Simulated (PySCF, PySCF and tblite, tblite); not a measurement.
# C6H12O2: conformers and averaged spectra, part 3 of 4

PySCF and tblite. Atoms count from 0. The steps go on from the part before.

### Step 17. Single-point energy, conformer 4: PBE0/def2-TZVP

The job: settings as JSON, then the geometry in Å.

```
{"job": {"xc": "PBE0", "basis": "def2-TZVP", "kind": "sp"}, "charge": 0, "multiplicity": 1}
C     -1.609342     1.002741     0.815713
C     -1.636738    -0.088767    -0.245578
C     -0.285469    -0.671544    -0.673783
C      0.484568    -1.354188     0.458688
O      1.109320    -0.418764     1.307705
C      1.945787     0.432587     0.597171
O      1.269010     1.177714    -0.360083
C      0.655826     0.347448    -1.319250
H     -2.631594     1.343535     1.041654
H     -1.021022     1.870341     0.485140
H     -1.150694     0.644703     1.748455
H     -2.138647     0.295593    -1.151725
H     -2.266243    -0.925050     0.107199
H     -0.493946    -1.444759    -1.434579
H      1.252066    -2.031459     0.027414
H     -0.182527    -1.963067     1.087159
H      2.752922    -0.161473     0.105512
H      2.387015     1.137348     1.314453
H      1.438200    -0.188103    -1.897987
H      0.116361     1.005843    -2.016316
```

Output:

```text
coarse grid: 16128 points
cycle   1  E = -385.8901027584  dE =  1.053e+00  |g| = 7.767e-01  |ddm| = 3.207e+00
cycle   2  E = -385.7712231071  dE =  1.189e-01  |g| = 1.127e+00  |ddm| = 1.774e+00
cycle   3  E = -386.0025511646  dE = -2.313e-01  |g| = 8.659e-02  |ddm| = 1.250e+00
cycle   4  E = -386.0037487619  dE = -1.198e-03  |g| = 3.530e-02  |ddm| = 9.451e-02
cycle   5  E = -386.0040211141  dE = -2.724e-04  |g| = 1.067e-02  |ddm| = 3.592e-02
cycle   6  E = -386.0040459758  dE = -2.486e-05  |g| = 1.678e-03  |ddm| = 1.141e-02
cycle   7  E = -386.0040465706  dE = -5.948e-07  |g| = 5.409e-04  |ddm| = 2.092e-03
final grid: 154128 points
cycle   8  E = -385.9919070795  dE = -1.195e-04  |g| = 1.397e-02  |ddm| = 1.452e-01
cycle   9  E = -385.9918729818  dE =  3.410e-05  |g| = 1.965e-02  |ddm| = 2.231e-02
cycle  10  E = -385.9919432242  dE = -7.024e-05  |g| = 1.284e-03  |ddm| = 1.217e-02
cycle  11  E = -385.9919435314  dE = -3.072e-07  |g| = 4.301e-04  |ddm| = 1.665e-03
cycle  12  E = -385.9919435728  dE = -4.144e-08  |g| = 9.047e-05  |ddm| = 6.236e-04
cycle  13  E = -385.9919435745  dE = -1.677e-09  |g| = 2.348e-05  |ddm| = 1.736e-04
cycle  14  E = -385.9919435746  dE = -1.097e-10  |g| = 6.437e-06  |ddm| = 2.658e-05
converged SCF energy = -385.9919435746
```

Run time: 27 s. Hardware: 1 thread of Arm Neoverse V2, shared host; peak memory 1.2 GiB.

This run: HOMO -7.50 eV, LUMO 0.98 eV; dipole 1.84 D.

### Step 18. Shieldings, conformer 5: PBE0/pcSseg-1

The job: settings as JSON, then the geometry in Å.

```
{"job": {"xc": "PBE0", "basis": "pcSseg-1", "kind": "nmr", "pop": false}, "charge": 0, "multiplicity": 1}
C      2.454700     0.736097    -0.445570
C      1.409934     0.097531     0.457162
C      0.258629    -0.567778    -0.289761
C     -0.508796     0.430996    -1.174172
O     -1.851847     0.030432    -1.306769
C     -2.541638     0.129253    -0.100204
O     -1.739410    -0.193611     0.995160
C     -0.781997    -1.172674     0.662782
H      3.281742     1.164393     0.140488
H      2.032263     1.551064    -1.054152
H      2.887244    -0.003456    -1.139349
H      0.983463     0.853612     1.140962
H      1.894563    -0.656059     1.101516
H      0.661807    -1.377407    -0.923957
H     -0.093981     0.488678    -2.189831
H     -0.450967     1.446566    -0.731162
H     -3.407769    -0.556275    -0.189001
H     -2.903999     1.161174     0.080939
H     -1.269300    -2.052422     0.201820
H     -0.319793    -1.499433     1.605824
```

Output:

```text
coarse grid: 16128 points
cycle   1  E = -385.6245610866  dE =  1.052e+00  |g| = 7.381e-01  |ddm| = 3.819e+00
cycle   2  E = -385.5549925603  dE =  6.957e-02  |g| = 9.804e-01  |ddm| = 1.229e+00
cycle   3  E = -385.7262080968  dE = -1.712e-01  |g| = 7.335e-02  |ddm| = 7.416e-01
cycle   4  E = -385.7269910902  dE = -7.830e-04  |g| = 3.205e-02  |ddm| = 6.922e-02
cycle   5  E = -385.7272280514  dE = -2.370e-04  |g| = 7.268e-03  |ddm| = 3.389e-02
cycle   6  E = -385.7272392443  dE = -1.119e-05  |g| = 1.533e-03  |ddm| = 6.783e-03
cycle   7  E = -385.7272396751  dE = -4.309e-07  |g| = 4.716e-04  |ddm| = 1.363e-03
final grid: 154128 points
cycle   8  E = -385.7989355330  dE = -4.918e-05  |g| = 1.413e-02  |ddm| = 3.515e-02
cycle   9  E = -385.7989027196  dE =  3.281e-05  |g| = 1.956e-02  |ddm| = 2.172e-02
cycle  10  E = -385.7989742812  dE = -7.156e-05  |g| = 1.202e-03  |ddm| = 1.308e-02
cycle  11  E = -385.7989745900  dE = -3.088e-07  |g| = 2.147e-04  |ddm| = 1.222e-03
cycle  12  E = -385.7989745991  dE = -9.079e-09  |g| = 5.860e-05  |ddm| = 2.208e-04
cycle  13  E = -385.7989745996  dE = -4.806e-10  |g| = 3.151e-05  |ddm| = 6.456e-05
converged SCF energy = -385.7989745996

GIAO shielding tensors (ppm)
atom      isotropic    diamagn.    paramagn.     s11        s22        s33       span
  0 C      171.429     245.935     -74.506    159.689    169.184    185.415     25.726
  1 C      155.269     248.392     -93.123    137.784    158.604    169.419     31.635
  2 C      144.149     250.874    -106.725    133.344    140.665    158.439     25.096
  3 C      117.143     247.912    -130.768     89.453    107.530    154.448     64.995
  4 O      291.997     396.448    -104.450    253.961    283.619    338.412     84.451
  5 C       89.522     239.092    -149.570     71.146     86.592    110.827     39.681
  6 O      297.659     398.607    -100.948    271.858    281.922    339.198     67.340
  7 C      118.029     246.159    -128.130     96.894    111.809    145.383     48.489
  8 H       30.236      27.421       2.815     25.567     27.295     37.846     12.279
  9 H       30.576      29.723       0.854     25.469     30.423     35.837     10.368
 10 H       30.632      29.019       1.613     26.515     28.494     36.888     10.373
 11 H       29.709      32.139      -2.431     25.277     30.367     33.484      8.207
 12 H       30.178      31.626      -1.448     24.928     29.465     36.142     11.214
 13 H       29.664      33.796      -4.132     26.385     28.661     33.947      7.563
 14 H       27.444      30.826      -3.382     22.574     28.409     31.350      8.776
 15 H       28.254      32.098      -3.844     23.289     29.270     32.202      8.914
 16 H       26.320      27.014      -0.694     21.288     25.401     32.270     10.982
 17 H       26.364      27.937      -1.573     21.658     25.321     32.113     10.455
 18 H       27.595      30.689      -3.094     23.336     26.656     32.791      9.455
 19 H       28.151      30.612      -2.461     24.079     27.860     32.513      8.434
```

Wall time 24 s (1 thread of Arm Neoverse V2, shared host); peak memory 1.1 GiB.

In short: HOMO -7.14 eV, LUMO 1.47 eV; dipole 1.20 D.

### Step 19. Single-point energy, conformer 5: PBE0/def2-TZVP

Changed since step 18:

```diff
@@ -1,2 +1,2 @@
-{"job": {"xc": "PBE0", "basis": "pcSseg-1", "kind": "nmr", "pop": false}, "charge": 0, "multiplicity": 1}
+{"job": {"xc": "PBE0", "basis": "def2-TZVP", "kind": "sp"}, "charge": 0, "multiplicity": 1}
 C      2.454700     0.736097    -0.445570
```

Output:

```text
coarse grid: 16128 points
cycle   1  E = -385.8905652406  dE =  1.037e+00  |g| = 7.627e-01  |ddm| = 3.165e+00
cycle   2  E = -385.7995074312  dE =  9.106e-02  |g| = 1.057e+00  |ddm| = 1.654e+00
cycle   3  E = -385.9982212584  dE = -1.987e-01  |g| = 8.201e-02  |ddm| = 1.122e+00
cycle   4  E = -385.9991467837  dE = -9.255e-04  |g| = 3.889e-02  |ddm| = 8.220e-02
cycle   5  E = -385.9994897990  dE = -3.430e-04  |g| = 8.877e-03  |ddm| = 3.850e-02
cycle   6  E = -385.9995064531  dE = -1.665e-05  |g| = 1.838e-03  |ddm| = 8.472e-03
cycle   7  E = -385.9995070296  dE = -5.765e-07  |g| = 7.181e-04  |ddm| = 1.886e-03
final grid: 154128 points
cycle   8  E = -385.9876892169  dE = -1.154e-04  |g| = 1.385e-02  |ddm| = 1.194e-01
cycle   9  E = -385.9876582821  dE =  3.093e-05  |g| = 1.904e-02  |ddm| = 2.342e-02
cycle  10  E = -385.9877254601  dE = -6.718e-05  |g| = 1.432e-03  |ddm| = 1.250e-02
cycle  11  E = -385.9877258577  dE = -3.976e-07  |g| = 3.793e-04  |ddm| = 2.009e-03
cycle  12  E = -385.9877258875  dE = -2.976e-08  |g| = 9.415e-05  |ddm| = 5.532e-04
cycle  13  E = -385.9877258888  dE = -1.332e-09  |g| = 4.482e-05  |ddm| = 1.309e-04
cycle  14  E = -385.9877258891  dE = -3.458e-10  |g| = 8.206e-06  |ddm| = 3.760e-05
converged SCF energy = -385.9877258891
```

It took 27 s on 1 thread of Arm Neoverse V2, shared host; peak memory 1.2 GiB.

This run: HOMO -7.14 eV, LUMO 1.21 eV; dipole 1.17 D.

### Step 20. Couplings, conformer 1: B3LYP/pcSseg-1+pcJ-1

The job: settings as JSON, then the geometry in Å.

```
{"job": {"xc": "B3LYP", "basis": {"default": "pcSseg-1", "H": "pcJ-1"}, "nuclei": ["H", "F", "P", "Si", "B"], "kind": "j"}, "charge": 0, "multiplicity": 1}
C     -2.577638     0.332352     0.444773
C     -1.458164    -0.423432    -0.256922
C     -0.067594    -0.162638     0.308502
C      0.389247     1.285387     0.146960
O      1.717556     1.448209     0.580027
C      2.582032     0.592047    -0.089955
O      2.275561    -0.747966     0.109648
C      0.982723    -1.052040    -0.351067
H     -2.589417     0.112696     1.524541
H     -3.560616     0.052703     0.037547
H     -2.477172     1.422683     0.330438
H     -1.461544    -0.177538    -1.334811
H     -1.659018    -1.507353    -0.198809
H     -0.059300    -0.390544     1.389310
H     -0.225066     1.978589     0.738530
H      0.296646     1.579610    -0.922188
H      3.590815     0.762948     0.308838
H      2.563273     0.821173    -1.182384
H      0.800347    -2.114527    -0.131371
H      0.932181    -0.923439    -1.454643
```

Output:

```text
coarse grid: 16128 points
cycle   1  E = -386.0587222355  dE =  9.994e-01  |g| = 8.338e-01  |ddm| = 3.414e+00
cycle   2  E = -385.9222003857  dE =  1.365e-01  |g| = 1.210e+00  |ddm| = 1.701e+00
cycle   3  E = -386.1866663832  dE = -2.645e-01  |g| = 1.051e-01  |ddm| = 1.125e+00
cycle   4  E = -386.1883512022  dE = -1.685e-03  |g| = 4.716e-02  |ddm| = 1.114e-01
cycle   5  E = -386.1888874412  dE = -5.362e-04  |g| = 8.846e-03  |ddm| = 4.971e-02
cycle   6  E = -386.1889045055  dE = -1.706e-05  |g| = 1.642e-03  |ddm| = 9.039e-03
cycle   7  E = -386.1889050838  dE = -5.783e-07  |g| = 4.797e-04  |ddm| = 1.585e-03
final grid: 154128 points
cycle   8  E = -386.2765188828  dE = -7.977e-05  |g| = 8.217e-03  |ddm| = 3.874e-02
cycle   9  E = -386.2765065286  dE =  1.235e-05  |g| = 1.146e-02  |ddm| = 1.342e-02
cycle  10  E = -386.2765332928  dE = -2.676e-05  |g| = 1.142e-03  |ddm| = 8.364e-03
cycle  11  E = -386.2765335403  dE = -2.475e-07  |g| = 3.096e-04  |ddm| = 1.388e-03
cycle  12  E = -386.2765335598  dE = -1.948e-08  |g| = 6.163e-05  |ddm| = 3.042e-04
cycle  13  E = -386.2765335605  dE = -6.980e-10  |g| = 2.324e-05  |ddm| = 7.170e-05
converged SCF energy = -386.2765335605

Indirect spin-spin couplings (Hz)
  i      j    bonds     total        FC       PSO       DSO        SD
  8 H    9 H    2    -14.575   -14.427     2.360    -2.508         -
  8 H   10 H    2    -13.710   -13.603     2.222    -2.329         -
  8 H   11 H    3     16.271    16.659     2.294    -2.682         -
  8 H   12 H    3      3.657     3.782     0.391    -0.515         -
  9 H   10 H    2    -14.785   -14.666     2.313    -2.432         -
  9 H   11 H    3      3.084     3.202     0.314    -0.432         -
  9 H   12 H    3      5.032     5.130     0.195    -0.293         -
  9 H   13 H    4     -0.494    -0.306     1.075    -1.262         -
  9 H   16 H    7     -0.186    -0.031     0.829    -0.984         -
  9 H   18 H    5     -0.162    -0.069     0.616    -0.709         -
 10 H   11 H    3      4.992     5.088     0.216    -0.311         -
 10 H   12 H    3     17.207    17.600     2.287    -2.680         -
 10 H   13 H    4     -0.363    -0.261     0.255    -0.356         -
 10 H   14 H    5      0.308    -0.121    -2.197     2.627         -
 10 H   15 H    5      0.164     0.028    -0.766     0.902         -
 11 H   12 H    2    -15.271   -15.298     1.692    -1.665         -
 11 H   13 H    3     13.054    13.392     2.154    -2.491         -
 11 H   14 H    4     -0.351    -0.242     0.358    -0.466         -
 11 H   16 H    6     -0.224    -0.021     0.973    -1.176         -
 11 H   18 H    4     -0.315    -0.233     0.370    -0.452         -
 12 H   13 H    3      3.125     3.144     0.067    -0.086         -
 12 H   14 H    4     -0.876    -0.658     1.281    -1.499         -
 12 H   15 H    4     -0.594    -0.425     1.092    -1.261         -
 12 H   16 H    6     -0.240    -0.038     1.044    -1.246         -
 12 H   17 H    6     -0.157    -0.018     0.715    -0.854         -
 12 H   19 H    4     -0.226    -0.252    -0.175     0.201         -
 13 H   14 H    3      5.026     4.970    -0.263     0.320         -
 13 H   15 H    3     11.207    11.568     2.072    -2.433         -
 13 H   16 H    5     -0.162     0.089     0.942    -1.192         -
 13 H   17 H    5     -0.356    -0.052     1.381    -1.685         -
 13 H   18 H    3      4.999     4.945    -0.227     0.281         -
 13 H   19 H    3     11.360    11.725     2.087    -2.452         -
 14 H   15 H    2    -12.528   -12.493     1.430    -1.465         -
 14 H   16 H    4      0.350     0.646     1.724    -2.020         -
 14 H   17 H    4     -0.815    -0.514     1.414    -1.715         -
 14 H   18 H    4      2.172     2.428     1.551    -1.807         -
 14 H   19 H    4     -0.720    -0.466     1.311    -1.565         -
 15 H   16 H    4     -0.931    -0.607     1.453    -1.777         -
 15 H   17 H    4      0.217    -0.062    -1.702     1.982         -
 15 H   18 H    4     -0.692    -0.440     1.321    -1.574         -
 16 H   17 H    2     -7.840    -7.742     1.686    -1.783         -
 16 H   18 H    4      0.366     0.668     1.749    -2.051         -
 16 H   19 H    4     -0.931    -0.605     1.468    -1.794         -
 17 H   18 H    4     -0.825    -0.518     1.445    -1.752         -
 17 H   19 H    4      0.225    -0.052    -1.686     1.963         -
 18 H   19 H    2    -12.599   -12.551     1.499    -1.547         -
```

Wall time 50 s (1 thread of Arm Neoverse V2, shared host); peak memory 1.1 GiB.

In short: HOMO -7.27 eV, LUMO 1.02 eV; dipole 2.06 D.

### Step 21. Couplings, conformer 2: B3LYP/pcSseg-1+pcJ-1

The job: settings as JSON, then the geometry in Å.

```
{"job": {"xc": "B3LYP", "basis": {"default": "pcSseg-1", "H": "pcJ-1"}, "nuclei": ["H", "F", "P", "Si", "B"], "kind": "j"}, "charge": 0, "multiplicity": 1}
C      2.464452    -0.532766     0.247066
C      1.228044     0.252249     0.654836
C      0.208809     0.461987    -0.466034
C     -0.923275     1.388094    -0.021866
O     -1.732059     0.758157     0.944225
C     -2.262227    -0.430615     0.458021
O     -1.286584    -1.351286     0.094587
C     -0.450986    -0.841832    -0.918524
H      2.986163    -0.053252    -0.598084
H      2.221837    -1.563841    -0.054659
H      3.179821    -0.602460     1.080287
H      1.534951     1.243435     1.030407
H      0.719931    -0.246115     1.495436
H      0.711993     0.919696    -1.337171
H     -1.540436     1.676021    -0.899248
H     -0.535038     2.310269     0.435167
H     -2.915331    -0.214697    -0.421238
H     -2.858509    -0.880774     1.263070
H     -1.043397    -0.658510    -1.839617
H      0.286692    -1.623081    -1.149700
```

Output:

```text
coarse grid: 16128 points
cycle   1  E = -386.0545185994  dE =  9.968e-01  |g| = 8.447e-01  |ddm| = 3.401e+00
cycle   2  E = -385.8959559104  dE =  1.586e-01  |g| = 1.258e+00  |ddm| = 1.758e+00
cycle   3  E = -386.1869725406  dE = -2.910e-01  |g| = 1.015e-01  |ddm| = 1.199e+00
cycle   4  E = -386.1885533155  dE = -1.581e-03  |g| = 4.372e-02  |ddm| = 1.081e-01
cycle   5  E = -386.1890010217  dE = -4.477e-04  |g| = 1.036e-02  |ddm| = 4.585e-02
cycle   6  E = -386.1890241473  dE = -2.313e-05  |g| = 1.817e-03  |ddm| = 1.008e-02
cycle   7  E = -386.1890248642  dE = -7.169e-07  |g| = 4.457e-04  |ddm| = 1.688e-03
final grid: 154128 points
cycle   8  E = -386.2760460553  dE = -6.396e-05  |g| = 8.306e-03  |ddm| = 3.108e-02
cycle   9  E = -386.2760327552  dE =  1.330e-05  |g| = 1.170e-02  |ddm| = 1.341e-02
cycle  10  E = -386.2760606858  dE = -2.793e-05  |g| = 9.779e-04  |ddm| = 8.202e-03
cycle  11  E = -386.2760608630  dE = -1.771e-07  |g| = 2.878e-04  |ddm| = 1.135e-03
cycle  12  E = -386.2760608800  dE = -1.700e-08  |g| = 5.379e-05  |ddm| = 2.873e-04
cycle  13  E = -386.2760608805  dE = -5.131e-10  |g| = 2.090e-05  |ddm| = 5.804e-05
converged SCF energy = -386.2760608805

Indirect spin-spin couplings (Hz)
  i      j    bonds     total        FC       PSO       DSO        SD
  8 H    9 H    2    -13.253   -13.157     2.202    -2.298         -
  8 H   10 H    2    -14.476   -14.344     2.337    -2.469         -
  8 H   11 H    3      3.823     3.939     0.344    -0.459         -
  8 H   12 H    3     16.743    17.111     2.210    -2.579         -
  8 H   17 H    7     -0.176    -0.001     0.896    -1.071         -
  9 H   10 H    2    -15.174   -15.069     2.255    -2.360         -
  9 H   11 H    3     16.826    17.209     2.246    -2.630         -
  9 H   12 H    3      4.830     4.888     0.101    -0.159         -
  9 H   13 H    4     -0.339    -0.238     0.234    -0.334         -
  9 H   14 H    5     -0.230    -0.076     0.897    -1.050         -
  9 H   15 H    5     -0.152     0.009     0.940    -1.101         -
  9 H   18 H    5     -0.196    -0.107     0.505    -0.593         -
 10 H   11 H    3      4.557     4.649     0.164    -0.256         -
 10 H   12 H    3      3.408     3.493     0.207    -0.292         -
 10 H   13 H    4     -0.451    -0.254     1.117    -1.314         -
 10 H   14 H    5      0.389     0.557     1.052    -1.220         -
 10 H   16 H    7     -0.153     0.018     0.919    -1.091         -
 10 H   18 H    5     -0.288    -0.088     1.156    -1.357         -
 10 H   19 H    5     -0.216    -0.128     0.590    -0.678         -
 11 H   12 H    2    -15.614   -15.683     1.522    -1.453         -
 11 H   13 H    3      2.900     2.934     0.141    -0.175         -
 11 H   16 H    6     -0.243    -0.021     1.135    -1.357         -
 11 H   17 H    6     -0.217    -0.019     0.902    -1.099         -
 11 H   18 H    4      1.267     1.490     1.446    -1.670         -
 11 H   19 H    4     -0.626    -0.402     1.307    -1.532         -
 12 H   13 H    3     13.503    13.846     2.116    -2.459         -
 12 H   14 H    4     -0.878    -0.597     1.373    -1.654         -
 12 H   15 H    4     -0.325    -0.271     0.011    -0.065         -
 12 H   16 H    6     -0.252    -0.021     1.025    -1.256         -
 12 H   18 H    4     -0.787    -0.512     1.368    -1.644         -
 12 H   19 H    4     -0.367    -0.308    -0.113     0.055         -
 13 H   14 H    3      3.185     3.084    -0.368     0.469         -
 13 H   15 H    3      1.481     1.517     0.246    -0.281         -
 13 H   16 H    5     -0.184    -0.010     0.743    -0.917         -
 13 H   17 H    5      0.705     1.042     1.633    -1.971         -
 13 H   18 H    3      3.018     2.908    -0.385     0.495         -
 13 H   19 H    3      1.468     1.503     0.210    -0.245         -
 14 H   15 H    2    -12.524   -12.447     1.567    -1.643         -
 14 H   16 H    4      0.271    -0.007    -1.693     1.970         -
 14 H   17 H    4     -0.932    -0.602     1.489    -1.819         -
 14 H   19 H    4     -0.498    -0.256     1.265    -1.507         -
 15 H   16 H    4     -0.801    -0.499     1.422    -1.724         -
 15 H   17 H    4      0.418     0.719     1.747    -2.048         -
 15 H   18 H    4     -0.440    -0.194     1.287    -1.533         -
 15 H   19 H    4      2.682     2.950     1.587    -1.854         -
 16 H   17 H    2     -7.786    -7.688     1.666    -1.764         -
 16 H   18 H    4      0.289     0.013    -1.694     1.970         -
 16 H   19 H    4     -0.793    -0.498     1.386    -1.681         -
 17 H   18 H    4     -0.930    -0.600     1.482    -1.812         -
 17 H   19 H    4      0.398     0.694     1.720    -2.017         -
 18 H   19 H    2    -13.042   -12.995     1.490    -1.537         -
```

Run time: 51 s. Hardware: 1 thread of Arm Neoverse V2, shared host; peak memory 1.3 GiB.

In short: HOMO -7.29 eV, LUMO 1.01 eV; dipole 1.82 D.

[end of part 3 of 4]
